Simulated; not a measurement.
# Ga2AsN: phonon spectrum

The task, for Ga2AsN: find the equilibrium cell, relax to small forces and stress and compute the phonon dispersion and the harmonic thermodynamics.

Method: DFT PBE, scalar-relativistic, plane waves, PAW.

### Step 1. The structure to begin with

The structure is trigonal, space group P3m1 (No. 156). Conventional cell: a = 3.640 Å, b = 3.640 Å, c = 6.003 Å, α = 90.00°, β = 90.00°, γ = 120.00°. Around Ga (site symmetry 3m) lie 3 N at 2.23 Å and 1 As at 2.25 Å. Around Ga (site symmetry 3m) lie 3 As at 2.23 Å and 1 N at 2.25 Å. Around As (site symmetry 3m) lie 4 Ga at 2.23 to 2.25 Å. Around N (site symmetry 3m) lie 4 Ga at 2.23 to 2.25 Å.

Structure file:

```
CELL_PARAMETERS angstrom
3.64024 0.00000 0.00000
-1.82012 3.15254 0.00000
0.00000 0.00000 6.00338
ATOMIC_POSITIONS crystal
Ga 0.33333 0.66667 0.99998
Ga 0.66667 0.33333 0.49998
As 0.33333 0.66667 0.37402
N 0.66667 0.33333 0.87402
```

This is a trial structure built by rule; it need not be a known or stable form of this composition.

### Step 2. Quick check of gap, pressure and forces

The input, input.yaml:

```yaml
crystal:
  lattice:
    - [3.6402405054, 0.0, 0.0]
    - [-1.8201202527, 3.1525407535, 0.0]
    - [0.0, 0.0, 6.003375105]
  atoms:
    - { symbol: Ga, position: [0.3333333333, 0.6666666667, 0.9999841] }
    - { symbol: Ga, position: [0.6666666667, 0.3333333333, 0.4999841] }
    - { symbol: As, position: [0.3333333333, 0.6666666667, 0.3740159] }
    - { symbol: "N", position: [0.6666666667, 0.3333333333, 0.8740159] }
basis:
  ecutwfc: 420
kpoints:
  mp_grid: { grid: [6, 6, 4] }
hamiltonian:
  xc: pbe
scf:
  occupations: { method: gaussian, width: 0.1 }
output:
  forces: true
  stress: true
  eigenvalues: true
```

The run is started by

```sh
$ dft run input.yaml --threads 4 --pin off --max-ram 12288MiB --backend cpu --events-out ev --progress --plain --runs-dir out
```

The program printed, cut to the lines that bear on the results:

```text
Warning: RAYON_NUM_THREADS=4 ignored (pool sized by the plan → 4); use --threads N
[...]
Pseudopotentials: kind: paw
Pseudopotential: Ga, paw, valence charge 13, recommended cutoff 420 eV (normal), Ga.paw
Pseudopotential: As, paw, valence charge 15, recommended cutoff 420 eV (normal), As.paw
Pseudopotential: N, paw, valence charge 5, recommended cutoff 420 eV (normal), N.paw
Functional definition: PBE
[...]
Crystal: 4 atoms, lattice volume = 68.895 Å³
Basis set: ecut = 420 eV, 1317 PW (Γ), exchange–correlation on 50×50×90 points (8 copies of the dense FFT grid, shifted against one another)
Bands: 28, of which v1, the nominal top of the filled ones, is band 23 counted from 1 (22 counted from 0)
Symmetry: 6 space group operations
[...]
SCF converged after 7 iterations
Free energy (F): -12805.229342 eV
[...]
E sigma→0 (E₀):  -12805.228881 eV
Entropy (-TS):   -0.000922 eV (-0.230 meV/atom)
Fermi energy:    8.675096 eV
[...]
--- Forces (eV/Å), atoms counted from 1 ---
  atom   1  Ga    -0.00000000    -0.00000000    -4.17420375
  atom   2  Ga     0.00000000     0.00000000     3.98265934
  atom   3  As     0.00000000    -0.00000000     0.26560513
  atom   4  N      0.00000000     0.00000000    -0.07412801
[...]
--- Stress (GPa, compression-positive) ---
        7.085064      -0.000000       0.000000
       -0.000000       7.085064      -0.000000
        0.000000      -0.000000       4.236328
  P = ⅓ Tr σ = 6.1355 GPa (61.355 kbar)
--- Band table (eV; the first three rows and the last of 24) ---
[... band rows left out ...]
[...]
```

It took 1.9 s on 4 threads of Intel Xeon Platinum 8488C (Sapphire Rapids), shared host; peak memory 0.41 GiB.

The probe gives pressure 6.1 GPa, largest force 4.17 eV/Å, gap on this mesh none (metal). With stress or forces this large, a rough relaxation on a coarse mesh goes ahead of the careful one.

(Part 1 of 4 ends here.)
